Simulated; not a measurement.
**AlN (zinc blende in a hexagonal cell): relaxing cell and atoms and single point**

Aim: for AlN (zinc blende in a hexagonal cell), 2 runs in a chain (relaxing cell and atoms and single point).

Computed with an electronic-structure code (DFT PBE, scalar-relativistic, plane waves, PAW, unless a step's input says otherwise).

### 1 The structure to begin with

Symmetry: F-43m, No. 216, cubic system. Conventional cell: a = 4.398 Å, b = 4.398 Å, c = 4.398 Å, α = 90.00°, β = 90.00°, γ = 90.00°. Al (site symmetry -43m) is surrounded by 4 N at 1.90 Å. Around N (site symmetry -43m) lie 4 Al at 1.90 Å.

Structure file:

```
CELL_PARAMETERS angstrom
3.11000 0.00000 0.00000
-1.55500 2.69334 0.00000
0.00000 0.00000 7.61791
ATOMIC_POSITIONS crystal
Al 0.00000 0.00000 0.00000
Al 0.33333 0.66667 0.33333
Al 0.66667 0.33333 0.66667
N 0.00000 0.00000 0.25000
N 0.33333 0.66667 0.58333
N 0.66667 0.33333 0.91667
```

### 2 Relaxing cell and atoms: AlN (zinc blende in a hexagonal cell), no spin

input.yaml reads:

```yaml
crystal:
  lattice:
    - [3.11, 0.0, 0.0]
    - [-1.555, 2.6933390058, 0.0]
    - [0.0, 0.0, 7.6179131001]
  atoms:
    - { symbol: Al, position: [0.0, 0.0, 0.0] }
    - { symbol: Al, position: [0.3333333333, 0.6666666667, 0.3333333333] }
    - { symbol: Al, position: [0.6666666667, 0.3333333333, 0.6666666667] }
    - { symbol: "N", position: [0.0, 0.0, 0.25] }
    - { symbol: "N", position: [0.3333333333, 0.6666666667, 0.5833333333] }
    - { symbol: "N", position: [0.6666666667, 0.3333333333, 0.9166666667] }
scf:
  occupations: { method: fixed }
output:
  forces: true
  stress: true
  eigenvalues: true
hamiltonian:
  xc: pbe
kpoints:
  mp_grid: { grid: [8, 8, 4] }
relax:
  f_tol: 0.005
  max_steps: 60
  cell: { stress_tol: 0.03 }
```

Command:

```sh
> dft run input.yaml --threads 1 --pin off --max-ram 4096MiB --backend cpu --events-out ev --progress --plain --runs-dir out
```

What it wrote, shortened:

```text
[...]
Pseudopotentials: kind: paw
Pseudopotential: Al, paw, valence charge 3, recommended cutoff 420 eV (normal), Al.paw
Pseudopotential: N, paw, valence charge 5, recommended cutoff 420 eV (normal), N.paw
Functional definition: PBE
[...]
Crystal: 6 atoms, lattice volume = 63.810 Å³
Basis set: ecut = 420 eV, 1249 PW (Γ), exchange–correlation on 48×48×108 points (8 copies of the dense FFT grid, shifted against one another)
Bands: 18, of which v1, the nominal top of the filled ones, is band 12 counted from 1 (11 counted from 0)
Symmetry: 18 space group operations
Space group: F-43m (ITA 216), of the structure as read, at distance tolerance 4.0e-5 Å
k-points: 35 of 256 (time reversal used)
[...]
SCF iter   1: F=—  HF=-2772.632275 eV  |F-HF|=—  |Δ(HF+E_count)|=         —  Δρ=7.04e-4  dr2=9.95e-5  ethr=1.77e-3  ⟨swp⟩=4.8  Hψ=3006  notcnv=0  defer=129
[...]
relax step   1: F+E_penalty+E_count = -2772.63242817 eV  Δ(F+E_penalty+E_count) = +0.000e0 eV  max|allowed force component| = 1.771e-4 eV/Å  Δτ_max = 0.0000 Å  P = +0.658 GPa  Ω = 63.810 Å³  (6 SCF iters, dr2 threshold 1.00e-7 eV, accepted)
[...]
relax step   3: F+E_penalty+E_count = -2772.63220802 eV  Δ(F+E_penalty+E_count) = +2.125e-4 eV  max|allowed force component| = 5.890e-6 eV/Å  Δτ_max = 0.0000 Å  P = +0.002 GPa  Ω = 64.020 Å³  energy of the carried Pulay correction = -6.526e-4 eV  (4 SCF iters, dr2 threshold 2.48e-7 eV, accepted)
[...]
  atom   5  N     -0.00000000    -0.00000000    -0.00001190
  atom   6  N      0.00000000    -0.00000000    -0.00001190
[...]
--- Stress (GPa, compression-positive) ---
        0.023298       0.000000      -0.000000
        0.000000       0.023298       0.000000
       -0.000000       0.000000       0.020269
  P = ⅓ Tr σ = 0.0223 GPa (0.223 kbar)
--- Band table (eV; the first three rows and the last of 35) ---
  k-point 0: bands = ["-8.1084", "-6.7709", "-6.7709", "2.2449", "2.2449", "6.3553", "6.3553", "6.3553", "6.3553", "6.7227", "6.7227", "6.7228", "10.6992", "13.5247", "13.5247", "16.9326", "16.9326", "18.2874"]
[...]
--- Relaxed structure (3 steps of the walk, 3 accepted, 1 SCFs on fresh bases) ---
  F+E_penalty+E_count = -2772.63317144 eV   max|allowed force component| = 1.324e-5 eV/Å   (the final SCF, on the basis selected at the relaxed cell)
  cell:  # Å, volume = 64.0202 Å³
    - [3.1134255440874226, 1.3323527139104281e-34, 5.04739064357838e-19]
    - [-1.5567127720437113, 2.6963056139710955, -2.5236953217891785e-19]
    - [1.2363531609267174e-18, 2.6108674451947958e-33, 7.626226383941935]
  atoms:
    - { symbol: Al, position: [-2.3884437384949493e-22, -3.0009829098497105e-34, -1.3174083740132283e-6] }
    - { symbol: Al, position: [0.3333333333333333, 0.6666666666666666, 0.33333201592495937] }
    - { symbol: Al, position: [0.6666666666666665, 0.3333333333333333, 0.6666653492582926] }
    - { symbol: N, position: [2.3884437384940817e-22, 2.0839699302265776e-34, 0.25000131740837406] }
    - { symbol: N, position: [0.3333333333333333, 0.6666666666666666, 0.5833346507417073] }
    - { symbol: N, position: [0.6666666666666665, 0.3333333333333333, 0.9166679840750407] }
```

Wall time 17 s (1 thread of Intel Xeon at 2.30GHz, shared host); peak memory 0.4 GiB.

Step by step:

```csv
step,E - E(step 1) (eV/cell),largest force component (eV/Å),pressure (GPa),volume (Å³)
1,0.0000,0.0002,0.66,63.81
2,0.0000,0.0001,0.31,63.92
3,0.0002,0.0000,0.00,64.02
4,-0.0007,0.0000,0.02,64.02
```

Step 1 is the start. Step 4 repeats the geometry before it on a plane-wave basis chosen anew for that cell, so its energy need not be comparable with the rows above.

|  | before | after | change |
| --- | --- | --- | --- |
| a (Å) | 3.110 | 3.113 | +0.1 % |
| b (Å) | 3.110 | 3.113 | +0.1 % |
| c (Å) | 7.618 | 7.626 | +0.1 % |
| volume (Å³/atom) | 10.63 | 10.67 | +0.3 % |
| shortest distance (Å) | 1.904 | 1.907 | +0.1 % |
| space group (0.01 Å) | F-43m | F-43m | same |


### 3 Single point

It takes the final geometry of step 2.

input.yaml reads:

```yaml
crystal:
  lattice:
    - [3.1134255441, 0.0, 0.0]
    - [-1.556712772, 2.696305614, 0.0]
    - [0.0, 0.0, 7.6262263839]
  atoms:
    - { symbol: Al, position: [0.0, 0.0, -1.3174e-06] }
    - { symbol: Al, position: [0.3333333333, 0.6666666667, 0.3333320159] }
    - { symbol: Al, position: [0.6666666667, 0.3333333333, 0.6666653493] }
    - { symbol: "N", position: [0.0, 0.0, 0.2500013174] }
    - { symbol: "N", position: [0.3333333333, 0.6666666667, 0.5833346507] }
    - { symbol: "N", position: [0.6666666667, 0.3333333333, 0.9166679841] }
scf:
  occupations: { method: fixed }
output:
  eigenvalues: true
  polarization: { axes: [b3], string_points: 12 }
hamiltonian:
  xc: pbe
kpoints:
  mp_grid: { grid: [8, 8, 4] }
```

Command:

```sh
> dft run input.yaml --threads 1 --pin off --max-ram 4096MiB --backend cpu --events-out ev --progress --plain --runs-dir out
```

What it wrote, shortened:

```text
[...]
[... 4 set-up lines as earlier in the session ...]
[...]
Crystal: 6 atoms, lattice volume = 64.020 Å³
Basis set: ecut = 420 eV, 1249 PW (Γ)
Bands: 18, of which v1, the nominal top of the filled ones, is band 12 counted from 1 (11 counted from 0)
[... 1 set-up line as earlier in the session ...]
k-points: 35 of 256 (time reversal used)
[...]
SCF iter   1: F=—  HF=-2772.633001 eV  |F-HF|=—  |Δ(HF+E_count)|=         —  Δρ=7.01e-4  dr2=1.00e-4  ethr=1.77e-3  ⟨swp⟩=4.8  Hψ=3012  notcnv=0  defer=129
[...]
SCF iter   6: F=-2772.633530 eV  HF=-2772.633530 eV  |F-HF|=6.32e-11  |Δ(HF+E_count)|=   1.45e-8  Δρ=5.21e-7  dr2=8.29e-11  ethr=7.38e-11  ⟨swp⟩=6.3  Hψ=3006  notcnv=0
[...]
NSCF: frozen V_eff on 97 k-points
[...]
Free energy (F): -2772.633530 eV
[...]
E sigma→0 (E₀):  -2772.633530 eV
Fermi energy:    6.722858 eV
[...]
--- Band table (eV; the first three rows and the last of 35) ---
  k-point 0: bands = ["-8.1084", "-6.7709", "-6.7709", "2.2449", "2.2449", "6.3553", "6.3553", "6.3553", "6.3553", "6.7227", "6.7227", "6.7229", "10.6992", "13.5247", "13.5247", "16.9327", "16.9327", "18.2874"]
[...]
--- Formal polarisation (Berry phase): one branch of a lattice of values; only differences between neighbouring runs are physical ---
  axis  mesh            electronic          ionic      p = total  spread (rad)  least overlap  resolved gap  δp at fixed H ≤   (phases in cycles; p mod 1; gap in eV; gap and δp judge the states as solved, not the mesh's step, its correction or the SCF's stop)
  b3    8×8×12         -0.00003632    11.75000790    11.74997159      0.021166         0.9918        3.9764           9.7e-7
  quantum along a1:   0.04863189 e/Å² =    77.916886 µC/cm²
  quantum along a2:   0.04863189 e/Å² =    77.916886 µC/cm²
  quantum along a3:   0.11912212 e/Å² =   190.854671 µC/cm²
```

Wall time 27 s (1 thread of Intel Xeon at 2.30GHz, shared host); peak memory 0.54 GiB.

### 4 Summary of results

```
step  volume (Å³/atom)  pressure (GPa)  energy above the lowest (meV/atom)  gap on the mesh (eV)  time
   2             10.67             0.0                                 0.1                  3.31  17 s
   3             10.67             n/a                                 0.0                  3.31  27 s
```

| quantity | value |
| --- | --- |
| relaxed cell, step 2 (conventional) | a = 4.403 Å, b = 4.403 Å, c = 4.403 Å, α = 90.00°, β = 90.00°, γ = 90.00° |

What this shows: The values hold for the settings typed; their convergence was not tested in this session.

The gaps are Kohn-Sham values of a semilocal functional, not quasiparticle or optical gaps. Such gaps usually fall short of the measured ones.
